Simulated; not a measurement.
# Mg3Ti5N8: relaxing cell and atoms, part 2 of 3

The task, for Mg3Ti5N8: 3 runs in a chain (relaxing cell and atoms).

DFT PBE, scalar-relativistic, plane waves, PAW. The steps go on from the part before.

**3. Relaxing cell and atoms**

It takes the final geometry of step 2: the cell is strained.

Input file input.yaml:

```yaml
crystal:
  lattice:
    - [8.4887957747, 0.0, 0.0]
    - [0.0, 8.4887957747, 0.0]
    - [0.0, 0.0, 4.2922702502]
  atoms:
    - { symbol: Ti, position: [-0.0049012369, 0.0023677586, 0.0] }
    - { symbol: Ti, position: [-0.0013243754, 0.2483018997, 0.5] }
    - { symbol: Ti, position: [0.2576736731, -0.0025921347, 0.5] }
    - { symbol: Ti, position: [0.2609124726, 0.249205381, 0.0] }
    - { symbol: Ti, position: [-0.0006801462, 0.502894321, 0.0] }
    - { symbol: Mg, position: [-0.0057075734, 0.7528086099, 0.5] }
    - { symbol: Ti, position: [0.2527998073, 0.5022358156, 0.5] }
    - { symbol: Ti, position: [0.2508041652, 0.7503770537, 0.0] }
    - { symbol: Mg, position: [0.504371047, -0.0003313472, 0.0] }
    - { symbol: Mg, position: [0.5019601484, 0.248430656, 0.5] }
    - { symbol: Mg, position: [0.745702411, -0.0029567529, 0.5] }
    - { symbol: Ti, position: [0.7454033603, 0.2473534303, 0.0] }
    - { symbol: Mg, position: [0.5018682868, 0.4993198326, 0.0] }
    - { symbol: Ti, position: [0.5033678817, 0.7498318325, 0.5] }
    - { symbol: Ti, position: [0.7472219122, 0.5045738542, 0.5] }
    - { symbol: Mg, position: [0.7491264567, 0.7528267736, 0.0] }
    - { symbol: "N", position: [0.2440025467, 0.0014651194, 0.0] }
    - { symbol: "N", position: [0.2469849377, 0.2508763954, 0.5] }
    - { symbol: "N", position: [0.4883279384, -0.0101434539, 0.5] }
    - { symbol: "N", position: [0.4986203769, 0.249335302, 0.0] }
    - { symbol: "N", position: [0.2454039168, 0.4984347535, 0.0] }
    - { symbol: "N", position: [0.2533689046, 0.7490938909, 0.5] }
    - { symbol: "N", position: [0.4987162652, 0.5071684357, 0.5] }
    - { symbol: "N", position: [0.4884372355, 0.7495238977, 0.0] }
    - { symbol: "N", position: [0.7611195792, 0.0095814055, 0.0] }
    - { symbol: "N", position: [0.7557785379, 0.2563825034, 0.5] }
    - { symbol: "N", position: [0.0058139936, 0.0058487094, 0.5] }
    - { symbol: "N", position: [0.0008953039, 0.2504509281, 0.0] }
    - { symbol: "N", position: [0.7571004041, 0.4920911033, 0.0] }
    - { symbol: "N", position: [0.7388087369, 0.7393163045, 0.5] }
    - { symbol: "N", position: [0.0011006491, 0.4972340906, 0.5] }
    - { symbol: "N", position: [0.006922383, 0.7486936305, 0.0] }
scf:
  occupations: { method: methfessel_paxton, width: 0.1 }
output:
  forces: true
  stress: true
  eigenvalues: true
kpoints:
  mp_grid: { grid: [4, 4, 8] }
hamiltonian:
  xc: pbe
relax:
  f_tol: 0.01
  adjacent_minimum: "off"
  cell: { stress_tol: 0.05, fix: [a, b, angles] }
```

Run with:

```sh
dft run input.yaml --threads 4 --pin off --max-ram 14336MiB --backend cpu --events-out ev --progress --plain --runs-dir out
```

Standard output:

```text
Warning: RAYON_NUM_THREADS=4 ignored (pool sized by the plan → 4); use --threads N
Engine: dft, x86_64-unknown-linux-gnu
Pseudopotentials: kind: paw
Pseudopotential: Ti, paw, valence charge 12, recommended cutoff 420 eV (normal), Ti.paw
Pseudopotential: Mg, paw, valence charge 10, recommended cutoff 420 eV (normal), Mg.paw
Pseudopotential: N, paw, valence charge 5, recommended cutoff 420 eV (normal), N.paw
Functional definition: PBE
  parameter kappa = 0.804
  parameter beta = 0.06672455060314922
  exchange = pbe_x(kappa = kappa, mu = beta*pi^2/3)
  correlation = pbe_c(beta = beta)
Crystal: 32 atoms, lattice volume = 309.300 Å³
Basis set: ecut = 420 eV, 6047 PW (Γ), exchange–correlation on 120×120×60 points (8 copies of the dense FFT grid, shifted against one another)
Bands: 162, of which v1, the nominal top of the filled ones, is band 130 counted from 1 (129 counted from 0)
Symmetry: 2 space group operations
Space group: Pm (ITA 6), of the structure as read, at distance tolerance 6.8e-5 Å
k-points: 50 of 128 (time reversal used)
Non-local potential: Ti, projectors of the file, l = 0: 3, l = 1: 2, l = 2: 3, l = 3: 1
Non-local potential: Mg, projectors of the file, l = 0: 3, l = 1: 2, l = 2: 1
Non-local potential: N, projectors of the file, l = 0: 2, l = 1: 2, l = 2: 1
PAW form: soft (Blöchl's): semilocal exchange-correlation on the pseudo side does not see the compensation charge
PAW one-centre angular grid: Ti, 590 points (default); XC on 64 Gauss nodes
PAW one-centre angular grid: Mg, 110 points (default); XC on 64 Gauss nodes
PAW one-centre angular grid: N, 110 points (default); XC on 64 Gauss nodes
Initial density: superposition of atomic densities (neutral atoms: chi_scale 0, normalization atom), corrected by the library's trained network
Initial wavefunctions: pseudopotential atomic-orbital guess
Functional: x = pbe(κ = 0.804, μ = 0.2195149727645171), c = pbe(β = 0.06672455060314922)
SCF iter   1: F=—  HF=-42728.435937 eV  |F-HF|=—  |Δ(HF+E_count)|=         —  Δρ=5.27e-3  dr2=1.78e-1  ethr=1.77e-3  ⟨swp⟩=5.5  Hψ=30007  notcnv=0
preconditioner: auto → Kerker (q_TF=auto, 2.650 Å⁻¹)  [metal: Δε(μ)=0.021 eV  Ē_g=8.360 eV  σ=0.100 eV  W_gap=0.18  n_scr=86 (ndim 8)  ℏωp=24.3 eV  f_vac=0.000  D(μ)=5.10/eV (n_scr^D=30)]
SCF iter   2: F=—  HF=-42728.416594 eV  |F-HF|=—  |Δ(HF+E_count)|=   1.93e-2  S|Δr|=    0.00e0  Δρ=2.71e-3  dr2=6.45e-2  ethr=6.86e-5  ⟨swp⟩=1.0  Hψ=9350  notcnv=0
SCF iter   3: F=—  HF=-42728.408408 eV  |F-HF|=—  |Δ(HF+E_count)|=   8.19e-3  S|Δr|=    0.00e0  Δρ=5.61e-4  dr2=4.56e-3  ethr=2.48e-5  ⟨swp⟩=2.0  Hψ=9187  notcnv=0
SCF iter   4: F=—  HF=-42728.407592 eV  |F-HF|=—  |Δ(HF+E_count)|=   8.16e-4  S|Δr|=    0.00e0  Δρ=2.48e-4  dr2=7.89e-4  ethr=1.75e-6  ⟨swp⟩=2.0  Hψ=9387  notcnv=0
SCF iter   5: F=—  HF=-42728.407426 eV  |F-HF|=—  |Δ(HF+E_count)|=   1.66e-4  S|Δr|=    0.00e0  Δρ=9.63e-5  dr2=1.42e-4  ethr=3.04e-7  ⟨swp⟩=2.0  Hψ=13413  notcnv=0
SCF iter   6: F=—  HF=-42728.407407 eV  |F-HF|=—  |Δ(HF+E_count)|=   1.95e-5  S|Δr|=    0.00e0  Δρ=2.99e-5  dr2=1.31e-5  ethr=5.45e-8  ⟨swp⟩=2.0  Hψ=9416  notcnv=0
SCF iter   7: F=—  HF=-42728.404337 eV  |F-HF|=—  |Δ(HF+E_count)|=   3.07e-3  S|Δr|=    0.00e0  Δρ=2.03e-5  dr2=2.79e-6  ethr=5.04e-9  ⟨swp⟩=2.0  Hψ=14589  notcnv=0  defer=4
SCF iter   8: F=—  HF=-42728.404337 eV  |F-HF|=—  |Δ(HF+E_count)|=   6.06e-8  S|Δr|=    0.00e0  Δρ=7.62e-6  dr2=4.58e-7  ethr=1.07e-9  ⟨swp⟩=2.0  Hψ=9413  notcnv=0  defer=4
SCF iter   9: F=—  HF=-42728.404337 eV  |F-HF|=—  |Δ(HF+E_count)|=   8.26e-8  S|Δr|=    0.00e0  Δρ=3.48e-6  dr2=1.06e-7  ethr=3.85e-11  ⟨swp⟩=8.4  Hψ=33904  notcnv=0
SCF iter  10: F=-42728.404337 eV  HF=-42728.404337 eV  |F-HF|=1.42e-8  |Δ(HF+E_count)|=   6.69e-9  S|Δr|=    0.00e0  Δρ=1.02e-6  dr2=1.64e-8  ethr=3.85e-11  ⟨swp⟩=3.0  Hψ=21307  notcnv=0
SCF 1 converged in 10 iterations: F = -42728.404337 eV  dr2 = 1.64e-8
relax step   1: F+E_penalty+E_count = -42728.40433685 eV  Δ(F+E_penalty+E_count) = +0.000e0 eV  max|allowed force component| = 1.258e-1 eV/Å  Δτ_max = 0.0000 Å  P = +2.445 GPa  Ω = 309.300 Å³  fix = [a, b, alpha, beta, gamma]  reactions: a +4.111, b +4.248 GPa; gamma -0.660 GPa/rad  (10 SCF iters, dr2 threshold 1.00e-7 eV, accepted)
[... 11 lines left out ...]
relax step   2: F+E_penalty+E_count = -42728.40980444 eV  Δ(F+E_penalty+E_count) = -5.468e-3 eV  max|allowed force component| = 5.880e-2 eV/Å  Δτ_max = 0.0045 Å  P = +2.590 GPa  Ω = 308.963 Å³  energy of the carried Pulay correction = +9.894e-4 eV  fix = [a, b, alpha, beta, gamma]  reactions: a +4.063, b +4.257 GPa; gamma -0.650 GPa/rad  (5 SCF iters, dr2 threshold 2.62e-6 eV, accepted)
[... 11 lines left out ...]
relax step   3: F+E_penalty+E_count = -42728.41245592 eV  Δ(F+E_penalty+E_count) = -2.651e-3 eV  max|allowed force component| = 1.724e-2 eV/Å  Δτ_max = 0.0036 Å  P = +2.816 GPa  Ω = 308.554 Å³  energy of the carried Pulay correction = +2.191e-3 eV  fix = [a, b, alpha, beta, gamma]  reactions: a +4.101, b +4.323 GPa; gamma -0.651 GPa/rad  (6 SCF iters, dr2 threshold 7.53e-7 eV, accepted)
[... 10 lines left out ...]
relax step   4: F+E_penalty+E_count = -42728.41255019 eV  Δ(F+E_penalty+E_count) = -9.427e-5 eV  max|allowed force component| = 1.203e-2 eV/Å  Δτ_max = 0.0012 Å  P = +2.814 GPa  Ω = 308.552 Å³  energy of the carried Pulay correction = +2.198e-3 eV  fix = [a, b, alpha, beta, gamma]  reactions: a +4.096, b +4.317 GPa; gamma -0.655 GPa/rad  (6 SCF iters, dr2 threshold 1.86e-8 eV, accepted)
[... 11 lines left out ...]
relax step   5: F+E_penalty+E_count = -42728.41256511 eV  Δ(F+E_penalty+E_count) = -1.492e-5 eV  max|allowed force component| = 4.979e-3 eV/Å  Δτ_max = 0.0013 Å  P = +2.796 GPa  Ω = 308.570 Å³  energy of the carried Pulay correction = +2.144e-3 eV  fix = [a, b, alpha, beta, gamma]  reactions: a +4.083, b +4.302 GPa; gamma -0.660 GPa/rad  (7 SCF iters, dr2 threshold 9.04e-9 eV, accepted)
[... 9 lines left out ...]
relax step   6: F+E_penalty+E_count = -42728.41049280 eV  Δ(F+E_penalty+E_count) = +2.072e-3 eV  max|allowed force component| = 4.988e-3 eV/Å  Δτ_max = 0.0000 Å  P = +2.785 GPa  Ω = 308.570 Å³  fix = [a, b, alpha, beta, gamma]  reactions: a +4.080, b +4.295 GPa; gamma -0.659 GPa/rad  stress off target by 1.87e-2 GPa on what of the cell is left free  SCF on the basis re-selected at this cell (its energy is not comparable with the rows above)  (6 SCF iters)
basis re-selected at this cell: Δ(F+E_penalty+E_count) = +2.072e-3 eV, ΔP = -0.011 GPa vs the last step (what re-selecting the basis moved, of the pressure what is left beyond the Pulay correction that the steps carried, after the strain that the cell walked since its last selection, with what the two solves' SCF thresholds leave and, on support functions, any second-order correction that the steps lacked; it is no measure of the basis error at this ecutwfc). This SCF's stress stands 1.87e-2 GPa from its target on what of the cell is left free (relax.cell.stress_tol is 5.00e-2 GPa) and its largest allowed force component is 4.99e-3 eV/Å (relax.f_tol is 1.00e-2 eV/Å): within both
SCF converged after 6 iterations
Stability not checked: this state was not tested for a lower state beside it, because cold or Methfessel-Paxton smearing, or corrected tetrahedra, fill the levels in a way that the test cannot read (fill_not_monotonic; see scf.lower_state_search)
Free energy (F): -42728.410493 eV
Harris-Foulkes:  -42728.410493 eV  (|F-HF|=6.55e-11)
Internal energy: -42728.412289 eV  (E = F + TS)
E sigma→0 (E₀):  -42728.410942 eV
Entropy (-TS):   0.001796 eV (0.056 meV/atom)
Fermi energy:    14.175945 eV
--- Per-component energies (eV) ---
  E_band       = -2755.164330
  E_kinetic    = 5312.824356
  E_local      = -17180.207065  (includes V_loc(G=0)·N_el)
  E_nonlocal   = 1342.342391
  E_hartree    = 6313.026015
  E_xc         = -2144.409201
  E_vxc        = -2712.792054  (∫ρ·V_xc dr)
  E_paw        = -14243.499628  (= ΣΔE_a)
  E_vpaw       = -2143.386385  (= ΣTr[D̂ρ^β])
  E_aug_tail   = 0.002597  (compensation charges beyond the density's cutoff)
  E_ewald      = -22128.491753
  E_smearing   = 0.001796  (= −TS)
  E_closure    = -0.000000  (closes the sum)
  Σ components = -42728.410493   (vs F -42728.410493, Δ=0.00e0)
--- Forces (eV/Å), atoms counted from 1 ---
  atom   1  Ti    -0.00140985     0.00045038     0.00000000
  atom   2  Ti     0.00064739     0.00293837     0.00000000
  atom   3  Ti    -0.00240155    -0.00019550     0.00000000
  atom   4  Ti    -0.00293256    -0.00164598     0.00000000
  atom   5  Ti    -0.00031813    -0.00172227     0.00000000
  atom   6  Mg     0.00012702    -0.00370013     0.00000000
  atom   7  Ti     0.00324536     0.00070806     0.00000000
  atom   8  Ti    -0.00306315    -0.00190878     0.00000000
  atom   9  Mg    -0.00369488     0.00422971     0.00000000
  atom  10  Mg    -0.00312719    -0.00091450     0.00000000
  atom  11  Mg     0.00272491     0.00176379     0.00000000
  atom  12  Ti    -0.00406106    -0.00143642     0.00000000
  atom  13  Mg    -0.00101916    -0.00263529     0.00000000
  atom  14  Ti    -0.00051270     0.00498741     0.00000000
  atom  15  Ti    -0.00241669     0.00238599     0.00000000
  atom  16  Mg     0.00108905    -0.00234660     0.00000000
  atom  17  N      0.00121534     0.00052899     0.00000000
  atom  18  N      0.00310768    -0.00208690     0.00000000
  atom  19  N      0.00050041    -0.00182537     0.00000000
  atom  20  N      0.00411655    -0.00154266     0.00000000
  atom  21  N      0.00190774     0.00058962     0.00000000
  atom  22  N      0.00045415     0.00007607     0.00000000
  atom  23  N      0.00070296    -0.00073683     0.00000000
  atom  24  N     -0.00290643     0.00017905     0.00000000
  atom  25  N      0.00085196    -0.00073769     0.00000000
  atom  26  N      0.00283710     0.00135708     0.00000000
  atom  27  N      0.00230847     0.00306838     0.00000000
  atom  28  N      0.00092172    -0.00138950     0.00000000
  atom  29  N      0.00284391    -0.00074911     0.00000000
  atom  30  N      0.00066724    -0.00234544     0.00000000
  atom  31  N     -0.00095433     0.00247784     0.00000000
  atom  32  N     -0.00143012     0.00217121     0.00000000
  max |Σ_I F_I| component: 2.12e-5 eV/Å
--- Stress (GPa, compression-positive) ---
        4.079534       0.659089       0.000000
        0.659089       4.295231       0.000000
        0.000000       0.000000      -0.018663
  P = ⅓ Tr σ = 2.7854 GPa (27.854 kbar)
--- Band table (eV; the first three rows and the last of 50) ---
  k-point 0: bands = ["-60.5711", "-60.5053", "-60.4928", "-60.4179", "-60.3281", "-60.2490", "-43.6077", "-43.5818", "-43.5700", "-43.5552", "-43.5443", "-43.5387", "-43.5081", "-43.4990", "-43.4767", "-43.4636", "-27.3470", "-27.3396", "-27.3217", "-27.2800", "-27.2675", "-27.2640", "-27.2626", "-27.2547", "-27.2411", "-27.1998", "-27.1796", "-27.1659", "-27.1155", "-27.0872", "-27.0741", "-27.0309", "-27.0055", "-27.0014", "-20.0550", "-20.0226", "-20.0065", "-19.9879", "-19.9642", "-19.9340", "-19.9285", "-19.9083", "-19.8913", "-19.8869", "-19.8664", "-19.8581", "-19.8491", "-19.8347", "-19.8281", "-19.8082", "-19.8065", "-19.8020", "-19.7740", "-19.7679", "-19.7525", "-19.7490", "-19.7477", "-19.7230", "-19.7070", "-19.7013", "-19.6837", "-19.6641", "-19.6619", "-19.6186", "-2.1652", "-1.1943", "-1.0686", "-0.9727", "-0.8669", "-0.6923", "-0.5732", "-0.3329", "-0.2638", "-0.2426", "-0.0234", "0.1924", "0.2183", "0.3472", "0.4930", "0.6617", "8.1351", "8.1636", "8.1721", "8.3299", "8.6954", "8.7241", "8.7577", "8.8989", "8.9673", "9.1001", "9.1125", "9.1276", "9.2582", "9.2919", "9.3180", "9.3483", "9.3777", "9.5293", "9.6911", "9.7150", "9.7801", "9.7821", "9.8549", "9.9439", "9.9583", "10.1850", "10.2901", "10.4631", "10.6962", "10.8906", "11.3448", "11.4754", "11.5202", "11.5328", "11.5621", "11.6192", "11.6278", "11.7097", "11.7183", "11.7958", "11.8772", "11.9292", "12.0971", "12.1034", "12.2758", "12.3006", "12.8664", "13.0619", "13.0701", "13.1323", "13.5030", "13.5060", "13.8299", "14.3386", "14.5764", "14.9761", "15.0399", "15.3314", "15.4505", "15.4960", "15.7151", "15.7351", "15.8000", "15.8266", "15.8295", "15.9933", "16.0380", "16.0509", "16.0555", "16.0795", "16.1544", "16.2188", "16.2259", "16.2622", "16.3381", "16.3445", "16.3916", "16.4288", "16.4713", "16.5173", "16.5636", "16.6480"]
[... 3 lines left out ...]
--- Relaxed structure (5 steps of the walk, 5 accepted, 1 SCFs on fresh bases) ---
  F+E_penalty+E_count = -42728.41049280 eV   max|allowed force component| = 4.988e-3 eV/Å   (the final SCF, on the basis selected at the relaxed cell)
  cell:  # Å, volume = 308.5696 Å³
    - [8.4887957747, 0.0, 0.0]
    - [0.0, 8.4887957747, 0.0]
    - [0.0, 0.0, 4.282141596760806]
  atoms:
    - { symbol: Ti, position: [-0.004960955199140218, 0.001546818219680335, 0.0] }
    - { symbol: Ti, position: [-0.0014282781851261855, 0.24835869413901288, 0.5] }
    - { symbol: Ti, position: [0.25722365747840203, -0.0022663388729969496, 0.5] }
    - { symbol: Ti, position: [0.2604803079901722, 0.24936348434924221, 0.0] }
    - { symbol: Ti, position: [-0.0008476529770007739, 0.5029757811500056, 0.0] }
    - { symbol: Mg, position: [-0.005702675567818786, 0.7526879013510613, 0.5] }
    - { symbol: Ti, position: [0.25298036013554026, 0.5020162559213591, 0.5] }
    - { symbol: Ti, position: [0.25114108744943037, 0.7503922877540555, 0.0] }
    - { symbol: Mg, position: [0.5044440648461412, -0.00036736640758179746, 0.0] }
    - { symbol: Mg, position: [0.5019815636255432, 0.2482682287337904, 0.5] }
    - { symbol: Mg, position: [0.7458608828345038, -0.00290398215354332, 0.5] }
    - { symbol: Ti, position: [0.7449742901507854, 0.24731071206843566, 0.0] }
    - { symbol: Mg, position: [0.5019919049155533, 0.4994409835400434, 0.0] }
    - { symbol: Ti, position: [0.5035740465488207, 0.7502845162156561, 0.5] }
    - { symbol: Ti, position: [0.7472338975694499, 0.5043520520249724, 0.5] }
    - { symbol: Mg, position: [0.7487623523765803, 0.7527193808447427, 0.0] }
    - { symbol: N, position: [0.2443943291034423, 0.0013412505719817092, 0.0] }
    - { symbol: N, position: [0.24714914431466126, 0.2508658128286154, 0.5] }
    - { symbol: N, position: [0.48900040314620197, -0.009569458042689558, 0.5] }
    - { symbol: N, position: [0.4989053636170771, 0.2494242038322617, 0.0] }
    - { symbol: N, position: [0.24577007628847158, 0.49854319315030404, 0.0] }
    - { symbol: N, position: [0.25312952563709784, 0.7491780259452105, 0.5] }
    - { symbol: N, position: [0.49877775624524023, 0.5067017282788229, 0.5] }
    - { symbol: N, position: [0.48916549787836616, 0.7495713261979802, 0.0] }
    - { symbol: N, position: [0.7605606024512374, 0.009033465655766687, 0.0] }
    - { symbol: N, position: [0.7554435536189368, 0.25595944057011405, 0.5] }
    - { symbol: N, position: [0.0054755597082174964, 0.005365339760522506, 0.5] }
    - { symbol: N, position: [0.0008863037044755414, 0.2505130510636842, 0.0] }
    - { symbol: N, position: [0.7566786324201017, 0.49260136594063625, 0.0] }
    - { symbol: N, position: [0.7394165888184897, 0.7399340954477055, 0.5] }
    - { symbol: N, position: [0.0010006961357719051, 0.49741827576269904, 0.5] }
    - { symbol: N, position: [0.006537112820375091, 0.7489394740584505, 0.0] }
```

Wall time 2.3 min (4 threads of AMD EPYC 9R45 (Zen 5), shared host); peak memory 2.6 GiB.

The steps of the relaxation:

```
step  E - E(step 1) (eV/cell)  largest force component (eV/Å)  pressure (GPa)  volume (Å³)
   1                   0.0000                          0.1258            2.45       309.30
   2                  -0.0055                          0.0588            2.59       308.96
   3                  -0.0081                          0.0172            2.82       308.55
   4                  -0.0082                          0.0120            2.81       308.55
   5                  -0.0082                          0.0050            2.80       308.57
   6                  -0.0062                          0.0050            2.79       308.57
```

Step 1 is the start. Step 6 repeats the geometry before it on a plane-wave basis chosen anew for that cell, so its energy need not be comparable with the rows above.

|  | before | after | change |
| --- | --- | --- | --- |
| a (Å) | 8.489 | 8.489 | 0.0 % |
| b (Å) | 8.489 | 8.489 | 0.0 % |
| c (Å) | 4.292 | 4.282 | -0.2 % |
| volume (Å³/atom) | 9.67 | 9.64 | -0.2 % |
| shortest distance (Å) | 1.959 | 1.968 | +0.5 % |
| space group (0.01 Å) | Pm | Pm | same |

The run keeps the 2 symmetry operations of the start, so it could not have lowered the symmetry.

(Part 2 of 3 ends here.)
